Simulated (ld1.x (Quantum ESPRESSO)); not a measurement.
# Potentials for Tb that differ in a few settings, part 2 of 3

Aim: generate and test one potential in full, then change a few of its settings and see what happens to hardness, ghosts and transferability.

ld1.x (Quantum ESPRESSO) 7.5; first potential PBE, fully relativistic. The steps go on from the part before.

### 3 Testing the new file in other configurations

File Tb.test.in:

```
 &input
   title='Tb', zed=65., rel=2, dft='PBE', iswitch=2,
   config='[Xe] 4f9 5d0 6s2 6p0', rel_dist='average'
 /
 &test
   file_pseudo='Tb.UPF', nconf=8,
   configts(1)='4f9 5s2 5p6 5d0 6s2 6p0',
   configts(2)='4f9 5s2 5p6 5d0 6s1 6p0',
   configts(3)='4f9 5s2 5p6 5d0 6s0 6p0',
   configts(4)='4f8 5s2 5p6 5d0 6s0 6p0',
   configts(5)='4f9 5s2 5p6 5d0.5 6s1.5 6p0',
   configts(6)='4f9 5s2 5p6 5d0 6s1 6p1',
   configts(7)='4f8 5s2 5p6 5d1 6s1 6p0',
   configts(8)='4f9 5s2 5p6 5d0 6s1.5 6p0'
 /
```

Launch:

```console
$ ld1.x < Tb.test.in > Tb.test.out
```

Tb.test.out, the pseudopotential blocks, each with the warnings that came before it:

```text
     Warning: n=3, l=1 expected 1 nodes, found 2
     ---------------------- Testing the pseudopotential ----------------------

     Tb
     dirac relativistic calculation

     atomic number is 65.00   valence charge is 19.00
     dft =PBE   lsd =0 sic =0 latt =0  beta=0.20 tr2=1.0E-14
     mesh =1263 r(mesh) =  99.54529 xmin = -7.00 dx = 0.01250

     n l  j  nl             e AE (Ry)       e PS (Ry)    De AE-PS (Ry)
     4 3 2.5 4F   1( 3.86)       -0.25484       -0.25479       -0.00005
     4 3 3.5 4F   1( 5.14)       -0.19722       -0.19724        0.00002
     1 0 0.5 5S   1( 2.00)       -3.48407       -3.48408        0.00001
     2 1 0.5 5P   1( 2.00)       -2.05184       -2.05184        0.00000
     2 1 1.5 5P   1( 4.00)       -1.73082       -1.73082        0.00001
     3 2 1.5 5D   1( 0.00)       -0.10417       -0.10417       -0.00000
     3 2 2.5 5D   1( 0.00)       -0.09050       -0.09050        0.00000
     2 0 0.5 6S   1( 2.00)       -0.27237       -0.28256        0.01019  !
     3 1 0.5 6P   1( 0.00)       -0.09705       -0.09705        0.00000
     3 1 1.5 6P   1( 0.00)       -0.08189       -0.08269        0.00080

     eps = 8.2E-15  iter = 18

     Etot =  -23437.751524 Ry,  -11718.875762 Ha, -318886.854735 eV
     Etotps =  -252.535756 Ry,    -126.267878 Ha,   -3435.923999 eV

     Ekin =     281.689430 Ry,     140.844715 Ha,    3832.579937 eV
     Encl =    -510.313983 Ry,    -255.156992 Ha,   -6943.175455 eV
     Ehrt =     239.947405 Ry,     119.973703 Ha,    3264.650761 eV
     Ecxc =     -26.399691 Ry,     -13.199846 Ha,    -359.186098 eV
     Epseu=    -237.458916 Ry,    -118.729458 Ha,   -3230.793144 eV

     ---------------------- End of pseudopotential test ----------------------

     ---------------------- Testing the pseudopotential ----------------------

     Tb
     dirac relativistic calculation

     atomic number is 65.00   valence charge is 19.00
     dft =PBE   lsd =0 sic =0 latt =0  beta=0.20 tr2=1.0E-14
     mesh =1263 r(mesh) =  99.54529 xmin = -7.00 dx = 0.01250

     n l  j  nl             e AE (Ry)       e PS (Ry)    De AE-PS (Ry)
     4 3 2.5 4F   1( 3.86)       -0.72108       -0.72827        0.00720  !
     4 3 3.5 4F   1( 5.14)       -0.66334       -0.67063        0.00729  !
     1 0 0.5 5S   1( 2.00)       -3.95513       -3.96370        0.00857  !
     2 1 0.5 5P   1( 2.00)       -2.52227       -2.53086        0.00859  !
     2 1 1.5 5P   1( 4.00)       -2.20043       -2.20911        0.00868  !
     3 2 1.5 5D   1( 0.00)       -0.52262       -0.52918        0.00656  !
     3 2 2.5 5D   1( 0.00)       -0.50384       -0.51026        0.00641  !
     2 0 0.5 6S   1( 1.00)       -0.64217       -0.66076        0.01858  !
     3 1 0.5 6P   1( 0.00)       -0.41585       -0.41585        0.00000
     3 1 1.5 6P   1( 0.00)       -0.38899       -0.39376        0.00477

     eps = 6.9E-15  iter = 42

     Etot =  -23437.298361 Ry,  -11718.649180 Ha, -318880.689129 eV
     Etotps =  -252.068443 Ry,    -126.034221 Ha,   -3429.565877 eV
     dEtot_ae =       0.453164 Ry
     dEtot_ps =       0.467313 Ry,   Delta E=      -0.014150 Ry

     Ekin =     282.038296 Ry,     141.019148 Ha,    3837.326506 eV
     Encl =    -501.174854 Ry,    -250.587427 Ha,   -6818.831261 eV
     Ehrt =     231.204282 Ry,     115.602141 Ha,    3145.694507 eV
     Ecxc =     -26.115411 Ry,     -13.057706 Ha,    -355.318268 eV
     Epseu=    -238.020756 Ry,    -119.010378 Ha,   -3238.437361 eV

     ---------------------- End of pseudopotential test ----------------------

     ---------------------- Testing the pseudopotential ----------------------

     Tb
     dirac relativistic calculation

     atomic number is 65.00   valence charge is 19.00
     dft =PBE   lsd =0 sic =0 latt =0  beta=0.20 tr2=1.0E-14
     mesh =1263 r(mesh) =  99.54529 xmin = -7.00 dx = 0.01250

     n l  j  nl             e AE (Ry)       e PS (Ry)    De AE-PS (Ry)
     4 3 2.5 4F   1( 3.86)       -1.26762       -1.28821        0.02059  !
     4 3 3.5 4F   1( 5.14)       -1.20970       -1.23033        0.02063  !
     1 0 0.5 5S   1( 2.00)       -4.50736       -4.52799        0.02063  !
     2 1 0.5 5P   1( 2.00)       -3.07168       -3.09179        0.02011  !
     2 1 1.5 5P   1( 4.00)       -2.74750       -2.76746        0.01996  !
     3 2 1.5 5D   1( 0.00)       -1.01220       -1.02781        0.01561  !
     3 2 2.5 5D   1( 0.00)       -0.98890       -1.00425        0.01536  !
     2 0 0.5 6S   1( 0.00)       -1.05311       -1.08392        0.03081  !
     3 1 0.5 6P   1( 0.00)       -0.76901       -0.76901        0.00000
     3 1 1.5 6P   1( 0.00)       -0.72698       -0.73879        0.01181  !

     eps = 8.8E-15  iter = 40

     Etot =  -23436.451343 Ry,  -11718.225671 Ha, -318869.164862 eV
     Etotps =  -251.197256 Ry,    -125.598628 Ha,   -3417.712785 eV
     dEtot_ae =       1.300182 Ry
     dEtot_ps =       1.338500 Ry,   Delta E=      -0.038318 Ry

     Ekin =     282.706525 Ry,     141.353263 Ha,    3846.418229 eV
     Encl =    -490.398409 Ry,    -245.199205 Ha,   -6672.210263 eV
     Ehrt =     221.386046 Ry,     110.693023 Ha,    3012.110610 eV
     Ecxc =     -25.809409 Ry,     -12.904704 Ha,    -351.154897 eV
     Epseu=    -239.082010 Ry,    -119.541005 Ha,   -3252.876464 eV

     ---------------------- End of pseudopotential test ----------------------

     BEWARE! Errors in PS-KS equations
     Warning: n=1, l=0 expected 0 nodes, found 1
     Warning: n=2, l=0 expected 1 nodes, found 3
     Warning: n=2, l=1 expected 0 nodes, found 1
     ---------------------- Testing the pseudopotential ----------------------

     Tb
     dirac relativistic calculation

     atomic number is 65.00   valence charge is 19.00
     dft =PBE   lsd =0 sic =0 latt =0  beta=0.20 tr2=1.0E-14
     mesh =1263 r(mesh) =  99.54529 xmin = -7.00 dx = 0.01250

     n l  j  nl             e AE (Ry)       e PS (Ry)    De AE-PS (Ry)
     4 3 2.5 4F   1( 3.43)       -2.54734       -3.19499        0.64766  !
     4 3 3.5 4F   1( 4.57)       -2.48474       -3.13047        0.64572  !
     1 0 0.5 5S   1( 2.00)       -5.61332       -8.65545        3.04213  !
     2 1 0.5 5P   1( 2.00)       -4.12464       -4.12464        0.00000
     2 1 1.5 5P   1( 4.00)       -3.76966       -6.60381        2.83416  !
     3 2 1.5 5D   1( 0.00)       -1.84018       -1.84018        0.00000
     3 2 2.5 5D   1( 0.00)       -1.80623       -1.80623        0.00000
     2 0 0.5 6S   1( 0.00)       -1.67625       -1.67625        0.00000
     3 1 0.5 6P   1( 0.00)       -1.31568       -1.31568        0.00000
     3 1 1.5 6P   1( 0.00)       -1.25256       -1.25256        0.00000

     eps = 1.0E-15  iter = 24

     Etot =  -23434.597325 Ry,  -11717.298662 Ha, -318843.939659 eV
     Etotps =   -77.240394 Ry,     -38.620197 Ha,   -1050.909100 eV
     dEtot_ae =       3.154200 Ry
     dEtot_ps =     175.295362 Ry,   Delta E=    -172.141162 Ry

     Ekin =     -77.240394 Ry,     -38.620197 Ha,   -1050.909100 eV
     Encl =       0.000000 Ry,       0.000000 Ha,       0.000000 eV
     Ehrt =       0.000000 Ry,       0.000000 Ha,       0.000000 eV
     Ecxc =       0.000000 Ry,       0.000000 Ha,       0.000000 eV

     ---------------------- End of pseudopotential test ----------------------

     ---------------------- Testing the pseudopotential ----------------------

     Tb
     dirac relativistic calculation

     atomic number is 65.00   valence charge is 19.00
     dft =PBE   lsd =0 sic =0 latt =0  beta=0.20 tr2=1.0E-14
     mesh =1263 r(mesh) =  99.54529 xmin = -7.00 dx = 0.01250

     n l  j  nl             e AE (Ry)       e PS (Ry)    De AE-PS (Ry)
     4 3 2.5 4F   1( 3.86)       -0.22076       -0.22884        0.00808  !
     4 3 3.5 4F   1( 5.14)       -0.16319       -0.17120        0.00801  !
     1 0 0.5 5S   1( 2.00)       -3.44663       -3.45099        0.00436
     2 1 0.5 5P   1( 2.00)       -2.01630       -2.01998        0.00369
     2 1 1.5 5P   1( 4.00)       -1.69656       -1.69983        0.00327
     3 2 1.5 5D   1( 0.20)       -0.08685       -0.08834        0.00149
     3 2 2.5 5D   1( 0.30)       -0.07438       -0.07580        0.00142
     2 0 0.5 6S   1( 1.50)       -0.26138       -0.27245        0.01108  !
     3 1 0.5 6P   1( 0.00)       -0.09262       -0.09262        0.00000
     3 1 1.5 6P   1( 0.00)       -0.07874       -0.08032        0.00158

     eps = 2.5E-15  iter = 27

     Etot =  -23437.661817 Ry,  -11718.830909 Ha, -318885.634208 eV
     Etotps =  -252.441101 Ry,    -126.220551 Ha,   -3434.636157 eV
     dEtot_ae =       0.089707 Ry
     dEtot_ps =       0.094655 Ry,   Delta E=      -0.004948 Ry

     Ekin =     282.055269 Ry,     141.027635 Ha,    3837.557435 eV
     Encl =    -511.025916 Ry,    -255.512958 Ha,   -6952.861794 eV
     Ehrt =     240.467438 Ry,     120.233719 Ha,    3271.726169 eV
     Ecxc =     -26.434453 Ry,     -13.217226 Ha,    -359.659050 eV
     Epseu=    -237.503440 Ry,    -118.751720 Ha,   -3231.398917 eV

     ---------------------- End of pseudopotential test ----------------------

     BEWARE! Errors in PS-KS equations
     ---------------------- Testing the pseudopotential ----------------------

     Tb
     dirac relativistic calculation

     atomic number is 65.00   valence charge is 19.00
     dft =PBE   lsd =0 sic =0 latt =0  beta=0.20 tr2=1.0E-14
     mesh =1263 r(mesh) =  99.54529 xmin = -7.00 dx = 0.01250

     n l  j  nl             e AE (Ry)       e PS (Ry)    De AE-PS (Ry)
     4 3 2.5 4F   1( 3.86)       -0.35615       -0.47692        0.12077  !
     4 3 3.5 4F   1( 5.14)       -0.29846       -0.41929        0.12083  !
     1 0 0.5 5S   1( 2.00)       -3.58901       -3.71071        0.12170  !
     2 1 0.5 5P   1( 2.00)       -2.15616       -2.27780        0.12163  !
     2 1 1.5 5P   1( 4.00)       -1.83443       -1.95607        0.12164  !
     3 2 1.5 5D   1( 0.00)       -0.17967       -0.23357        0.05390  !
     3 2 2.5 5D   1( 0.00)       -0.16376       -0.21289        0.04913  !
     2 0 0.5 6S   1( 1.00)       -0.32913       -0.44551        0.11638  !
     3 1 0.5 6P   1( 0.33)       -0.14346       -0.14346        0.00000
     3 1 1.5 6P   1( 0.67)       -0.12631       -0.21511        0.08880  !

     eps = 2.3E-15  iter = 27

     Etot =  -23437.560193 Ry,  -11718.780096 Ha, -318884.251534 eV
     Etotps =  -252.318499 Ry,    -126.159250 Ha,   -3432.968070 eV
     dEtot_ae =       0.191332 Ry
     dEtot_ps =       0.217257 Ry,   Delta E=      -0.025925 Ry

     Ekin =     282.036231 Ry,     141.018115 Ha,    3837.298403 eV
     Encl =    -506.017362 Ry,    -253.008681 Ha,   -6884.716938 eV
     Ehrt =     235.805719 Ry,     117.902859 Ha,    3208.300244 eV
     Ecxc =     -26.249769 Ry,     -13.124885 Ha,    -357.146303 eV
     Epseu=    -237.893318 Ry,    -118.946659 Ha,   -3236.703476 eV

     ---------------------- End of pseudopotential test ----------------------

     Warning: convergence not achieved
     ---------------------- Testing the pseudopotential ----------------------

     Tb
     dirac relativistic calculation

     atomic number is 65.00   valence charge is 19.00
     dft =PBE   lsd =0 sic =0 latt =0  beta=0.20 tr2=1.0E-14
     mesh =1263 r(mesh) =  99.54529 xmin = -7.00 dx = 0.01250

     n l  j  nl             e AE (Ry)       e PS (Ry)    De AE-PS (Ry)
     4 3 2.5 4F   1( 3.43)       -1.16236       -0.00000       -1.16236  !
     4 3 3.5 4F   1( 4.57)       -1.10023       -0.00000       -1.10023  !
     1 0 0.5 5S   1( 2.00)       -4.23204       -0.00000       -4.23204  !
     2 1 0.5 5P   1( 2.00)       -2.76104       -0.00911       -2.75194  !
     2 1 1.5 5P   1( 4.00)       -2.41822       -0.00011       -2.41811  !
     3 2 1.5 5D   1( 0.40)       -0.62713       -0.00000       -0.62713  !
     3 2 2.5 5D   1( 0.60)       -0.60322       -0.00000       -0.60322  !
     2 0 0.5 6S   1( 1.00)       -0.69106       -0.00030       -0.69076  !
     3 1 0.5 6P   1( 0.00)       -0.44597       -0.44597        0.00000
     3 1 1.5 6P   1( 0.00)       -0.41562       -0.41562        0.00000

     eps = 1.0E+00  iter =201

     Etot =  -23436.959086 Ry,  -11718.479543 Ha, -318876.073064 eV
     Etotps =    -6.378415 Ry,      -3.189208 Ha,     -86.782759 eV
     dEtot_ae =       0.792438 Ry
     dEtot_ps =     246.157341 Ry,   Delta E=    -245.364903 Ry

     Ekin =      58.115727 Ry,      29.057863 Ha,     790.704746 eV
     Encl =     -67.572803 Ry,     -33.786402 Ha,    -919.374825 eV
     Ehrt =       7.597962 Ry,       3.798981 Ha,     103.375534 eV
     Ecxc =      -4.519300 Ry,      -2.259650 Ha,     -61.488213 eV

     ---------------------- End of pseudopotential test ----------------------

     ---------------------- Testing the pseudopotential ----------------------

     Tb
     dirac relativistic calculation

     atomic number is 65.00   valence charge is 19.00
     dft =PBE   lsd =0 sic =0 latt =0  beta=0.20 tr2=1.0E-14
     mesh =1263 r(mesh) =  99.54529 xmin = -7.00 dx = 0.01250

     n l  j  nl             e AE (Ry)       e PS (Ry)    De AE-PS (Ry)
     4 3 2.5 4F   1( 3.86)       -0.47677       -0.47989        0.00311
     4 3 3.5 4F   1( 5.14)       -0.41910       -0.42230        0.00320
     1 0 0.5 5S   1( 2.00)       -3.70824       -3.71224        0.00400
     2 1 0.5 5P   1( 2.00)       -2.27589       -2.27995        0.00406
     2 1 1.5 5P   1( 4.00)       -1.95461       -1.95874        0.00412
     3 2 1.5 5D   1( 0.00)       -0.30314       -0.30615        0.00301
     3 2 2.5 5D   1( 0.00)       -0.28675       -0.28967        0.00292
     2 0 0.5 6S   1( 1.50)       -0.45114       -0.46517        0.01403  !
     3 1 0.5 6P   1( 0.00)       -0.24978       -0.24978        0.00000
     3 1 1.5 6P   1( 0.00)       -0.22873       -0.23121        0.00248

     eps = 5.0E-15  iter = 38

     Etot =  -23437.571218 Ry,  -11718.785609 Ha, -318884.401535 eV
     Etotps =  -252.349413 Ry,    -126.174706 Ha,   -3433.388668 eV
     dEtot_ae =       0.180307 Ry
     dEtot_ps =       0.186343 Ry,   Delta E=      -0.006037 Ry

     Ekin =     281.832018 Ry,     140.916009 Ha,    3834.519956 eV
     Encl =    -505.968618 Ry,    -252.984309 Ha,   -6884.053749 eV
     Ehrt =     235.735033 Ry,     117.867516 Ha,    3207.338512 eV
     Ecxc =     -26.261529 Ry,     -13.130764 Ha,    -357.306298 eV
     Epseu=    -237.686317 Ry,    -118.843158 Ha,   -3233.887088 eV

     ---------------------- End of pseudopotential test ----------------------
```

3 tests gave no usable energy difference (4f8 5s2 5p6 5d0 6s0 6p0; 4f9 5s2 5p6 5d0 6s1 6p1; 4f8 5s2 5p6 5d1 6s1 6p0).

The tests as a table, with energies relative to 4f9 5s2 5p6 5d0 6s2 6p0.

| valence configuration | charge | ΔE all-electron (eV) | error AE − PS (meV) |
| --- | --- | --- | --- |
| 4f9 5s2 5p6 5d0 6s1 6p0 | +1 | 6.166 | -193 |
| 4f9 5s2 5p6 5d0 6s0 6p0 | +2 | 17.690 | -521 |
| 4f9 5s2 5p6 5d0.5 6s1.5 6p0 | 0 | 1.221 | -67 |
| 4f9 5s2 5p6 5d0 6s1.5 6p0 | +0.5 | 2.453 | -82 |

[end of part 2 of 3]

Run times: of two timed runs behind this, the shorter took 3.4 s of wall time and the longer 7.1 s, on one thread (processor not recorded).
